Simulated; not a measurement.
Born–Oppenheimer molecular dynamics of a periodic cell of 17 atoms, Li₇Si₂O₈ (host Li4SiO4, host structure P-1, one Li atom removed). It goes on from the last frame of an earlier run, with new velocities.

These are results of an electronic-structure code, DFT PBE, scalar-relativistic, plane waves, PAW, not measurements. Settings: accuracy low, cutoff 420 eV, k mesh 2x2x1, fermi-dirac smearing 0.05 eV, no spin polarisation.

```json
{
  "ensemble": "NVT, Nosé–Hoover chain",
  "time step": "1.5 fs",
  "steps asked": "400",
  "set temperature": "650 K",
  "thermostat": "time constant 50 fs, chain length 3",
  "seed": "378736"
}
```

Frames 30 fs apart, positions in Å.

Velocities at 105.0 fs (Å/ps):

```
Li 7.67 -18.28 -7.87
Li -16.61 4.03 9.48
Li 7.87 -8.04 3.99
Li -20.22 10.65 -7.09
Li 12.93 -2.75 17.27
Li 24.76 11.84 22.32
Li 11.21 0.87 2.88
Si 0.91 -4.56 0.98
Si -3.14 -3.71 0.68
O 1.83 -6.24 -7.10
O -3.16 4.10 3.93
O -7.54 -2.37 -2.26
O -2.59 9.22 -0.02
O -0.23 0.44 2.26
O -5.50 2.92 -6.11
O 9.90 2.77 -3.44
O -0.76 4.41 -7.94
```

```xyz
17
Lattice="5.1314 0.0000 0.0000 1.8977 4.7678 0.0000 2.4923 0.0397 7.2530" Properties=species:S:1:pos:R:3 time_fs=105.0 energy_less_start_eV=0.363 T=857
Li 3.937 -0.794 5.728
Li 5.308 3.487 -0.004
Li 5.274 3.187 2.960
Li 4.500 0.937 3.800
Li 4.259 0.711 1.204
Li 2.029 1.157 2.811
Li 7.742 3.526 4.132
Si 3.105 3.555 1.532
Si 6.811 0.994 5.307
O 5.574 -0.084 5.597
O 4.460 4.426 1.459
O 2.261 3.477 0.115
O 7.315 1.452 6.788
O 7.253 4.438 2.533
O 2.792 0.138 4.501
O 3.603 2.110 2.443
O 6.170 2.115 4.297
17
Lattice="5.1314 0.0000 0.0000 1.8977 4.7678 0.0000 2.4923 0.0397 7.2530" Properties=species:S:1:pos:R:3 time_fs=135.0 energy_less_start_eV=0.441 T=812
Li 3.725 -1.298 5.579
Li 5.374 3.429 -0.143
Li 5.504 3.458 2.978
Li 4.453 0.996 3.829
Li 4.415 0.711 1.274
Li 2.293 1.126 2.874
Li 8.008 3.438 4.103
Si 3.057 3.622 1.562
Si 6.663 0.938 5.378
O 5.540 -0.275 5.535
O 4.494 4.460 1.452
O 2.262 3.308 0.236
O 7.150 1.802 6.649
O 7.181 4.310 2.640
O 2.760 0.177 4.429
O 3.801 2.308 2.365
O 6.272 2.118 4.313
17
Lattice="5.1314 0.0000 0.0000 1.8977 4.7678 0.0000 2.4923 0.0397 7.2530" Properties=species:S:1:pos:R:3 time_fs=165.0 energy_less_start_eV=0.647 T=673
Li 3.718 -1.280 5.860
Li 5.724 3.177 -0.344
Li 5.337 3.736 2.989
Li 4.806 0.770 3.977
Li 3.942 1.049 0.889
Li 1.972 1.199 2.437
Li 7.889 3.142 4.127
Si 3.194 3.591 1.594
Si 6.746 0.918 5.329
O 5.554 -0.179 5.628
O 4.500 4.612 1.290
O 2.331 3.268 0.300
O 7.020 1.769 6.674
O 7.281 4.421 2.578
O 2.838 -0.018 4.694
O 3.654 2.387 2.510
O 6.062 2.064 4.215
17
Lattice="5.1314 0.0000 0.0000 1.8977 4.7678 0.0000 2.4923 0.0397 7.2530" Properties=species:S:1:pos:R:3 time_fs=195.0 energy_less_start_eV=0.406 T=726
Li 4.166 -0.977 6.103
Li 5.729 3.240 -0.196
Li 5.112 3.444 3.257
Li 4.328 0.810 3.835
Li 3.590 1.211 0.971
Li 1.534 1.428 2.486
Li 7.566 3.256 4.078
Si 3.115 3.687 1.613
Si 6.790 0.837 5.287
O 5.677 -0.283 5.488
O 4.549 4.474 1.291
O 2.345 3.086 0.286
O 7.254 1.739 6.603
O 7.379 4.731 2.546
O 2.921 0.017 4.715
O 3.501 2.304 2.599
O 6.267 1.962 4.142
17
Lattice="5.1314 0.0000 0.0000 1.8977 4.7678 0.0000 2.4923 0.0397 7.2530" Properties=species:S:1:pos:R:3 time_fs=225.0 energy_less_start_eV=0.798 T=470
Li 3.861 -0.765 6.182
Li 5.694 3.373 -0.064
Li 4.995 3.281 3.644
Li 4.271 1.176 3.548
Li 3.708 1.351 0.717
Li 1.616 1.308 2.341
Li 7.481 3.494 3.926
Si 3.053 3.744 1.634
Si 6.905 0.831 5.199
O 5.818 -0.352 5.574
O 4.524 4.195 1.312
O 2.394 2.953 0.346
O 7.328 1.593 6.627
O 7.164 4.723 2.456
O 3.082 0.036 4.602
O 3.411 2.460 2.733
O 6.251 1.982 4.243
17
Lattice="5.1314 0.0000 0.0000 1.8977 4.7678 0.0000 2.4923 0.0397 7.2530" Properties=species:S:1:pos:R:3 time_fs=255.0 energy_less_start_eV=0.655 T=543
Li 3.888 -0.584 6.147
Li 5.606 3.085 -0.119
Li 4.905 3.293 3.500
Li 4.476 0.865 3.482
Li 3.518 1.014 0.591
Li 1.969 1.307 2.513
Li 7.269 3.426 4.261
Si 3.084 3.591 1.644
Si 6.911 0.923 5.274
O 5.881 -0.326 5.720
O 4.401 4.508 1.204
O 2.359 2.906 0.352
O 7.519 1.510 6.655
O 7.220 4.727 2.216
O 3.099 0.212 4.469
O 3.357 2.597 2.866
O 6.070 1.916 4.226
17
Lattice="5.1314 0.0000 0.0000 1.8977 4.7678 0.0000 2.4923 0.0397 7.2530" Properties=species:S:1:pos:R:3 time_fs=285.0 energy_less_start_eV=0.855 T=582
Li 4.022 -0.122 6.438
Li 5.999 3.042 -0.165
Li 5.142 3.507 3.525
Li 4.446 1.211 3.600
Li 3.615 0.813 0.254
Li 2.041 0.987 2.857
Li 7.607 3.136 4.261
Si 2.968 3.631 1.609
Si 6.839 0.819 5.288
O 5.752 -0.297 5.804
O 4.366 4.638 1.220
O 2.578 2.732 0.300
O 7.500 1.498 6.560
O 7.099 4.781 2.249
O 2.887 0.205 4.371
O 3.423 2.576 2.745
O 6.092 1.958 4.323
17
Lattice="5.1314 0.0000 0.0000 1.8977 4.7678 0.0000 2.4923 0.0397 7.2530" Properties=species:S:1:pos:R:3 time_fs=315.0 energy_less_start_eV=1.035 T=730
Li 3.994 0.312 6.665
Li 5.921 2.911 -0.455
Li 5.840 3.496 3.244
Li 4.419 1.113 3.561
Li 3.640 1.292 0.872
Li 2.138 1.108 2.600
Li 7.867 3.123 4.541
Si 2.952 3.608 1.645
Si 6.753 0.817 5.239
O 5.725 -0.292 5.803
O 4.233 4.655 1.316
O 2.632 2.953 0.203
O 7.684 1.373 6.431
O 6.851 4.472 2.339
O 2.738 0.097 4.289
O 3.499 2.532 2.794
O 6.105 2.006 4.309
17
Lattice="5.1314 0.0000 0.0000 1.8977 4.7678 0.0000 2.4923 0.0397 7.2530" Properties=species:S:1:pos:R:3 time_fs=345.0 energy_less_start_eV=1.385 T=654
Li 4.255 0.090 6.781
Li 5.888 3.334 -0.180
Li 4.996 3.285 3.350
Li 4.586 0.738 3.682
Li 4.018 1.198 1.136
Li 1.944 1.318 2.880
Li 8.013 3.101 4.382
Si 3.080 3.741 1.669
Si 6.855 0.785 5.216
O 5.643 -0.199 5.692
O 4.082 4.839 1.342
O 2.501 3.081 0.339
O 7.780 1.453 6.444
O 6.817 4.355 2.367
O 2.623 -0.021 4.101
O 3.565 2.366 2.575
O 6.100 1.871 4.187
17
Lattice="5.1314 0.0000 0.0000 1.8977 4.7678 0.0000 2.4923 0.0397 7.2530" Properties=species:S:1:pos:R:3 time_fs=375.0 energy_less_start_eV=1.020 T=810
Li 3.989 0.159 6.612
Li 5.651 3.170 -0.071
Li 5.329 3.090 3.519
Li 4.344 0.445 4.166
Li 4.151 0.645 1.098
Li 2.153 1.297 2.579
Li 7.526 3.264 4.193
Si 2.990 3.709 1.625
Si 6.806 0.843 5.222
O 5.715 -0.286 5.753
O 4.169 4.847 1.271
O 2.479 3.232 0.147
O 7.719 1.569 6.417
O 6.914 4.395 2.554
O 2.689 -0.078 4.221
O 3.734 2.489 2.441
O 6.179 1.960 4.280
17
Lattice="5.1314 0.0000 0.0000 1.8977 4.7678 0.0000 2.4923 0.0397 7.2530" Properties=species:S:1:pos:R:3 time_fs=405.0 energy_less_start_eV=0.575 T=872
Li 3.945 0.169 6.629
Li 5.512 3.109 -0.440
Li 5.135 3.561 2.986
Li 4.682 0.940 4.127
Li 4.069 0.663 1.177
Li 2.277 1.166 2.863
Li 7.565 3.381 4.336
Si 3.014 3.649 1.555
Si 6.824 0.750 5.328
O 5.513 -0.129 5.720
O 4.345 4.717 1.072
O 2.173 3.515 0.126
O 7.587 1.301 6.638
O 7.121 4.271 2.634
O 2.839 -0.009 4.394
O 3.647 2.385 2.380
O 6.282 1.947 4.238
17
Lattice="5.1314 0.0000 0.0000 1.8977 4.7678 0.0000 2.4923 0.0397 7.2530" Properties=species:S:1:pos:R:3 time_fs=435.0 energy_less_start_eV=0.757 T=583
Li 4.008 0.156 6.660
Li 5.435 3.315 -0.308
Li 5.383 3.663 2.740
Li 4.589 1.196 3.581
Li 4.291 0.852 1.169
Li 2.125 0.958 2.759
Li 7.500 3.321 4.011
Si 2.961 3.554 1.590
Si 6.914 0.788 5.394
O 5.554 -0.127 5.450
O 4.347 4.490 1.370
O 1.977 3.465 0.328
O 7.407 1.351 6.750
O 7.168 4.457 2.628
O 2.881 0.059 4.447
O 3.628 2.219 2.220
O 6.416 1.978 4.295
```

Of the whole run (600 fs, mean temperature of the second half 685 K): The conserved energy stayed within 0.49 meV per atom of its start (net change 0.29 meV per atom), so the integration is sound. A run of 0.6 ps of so small a system gives no equilibrium averages. Limits of this set-up: coarse k mesh, odd electron count without spin, low accuracy level.

The run took 13 min on 1 thread of Arm Neoverse V1, on a shared host, peak memory 0.41 GiB.
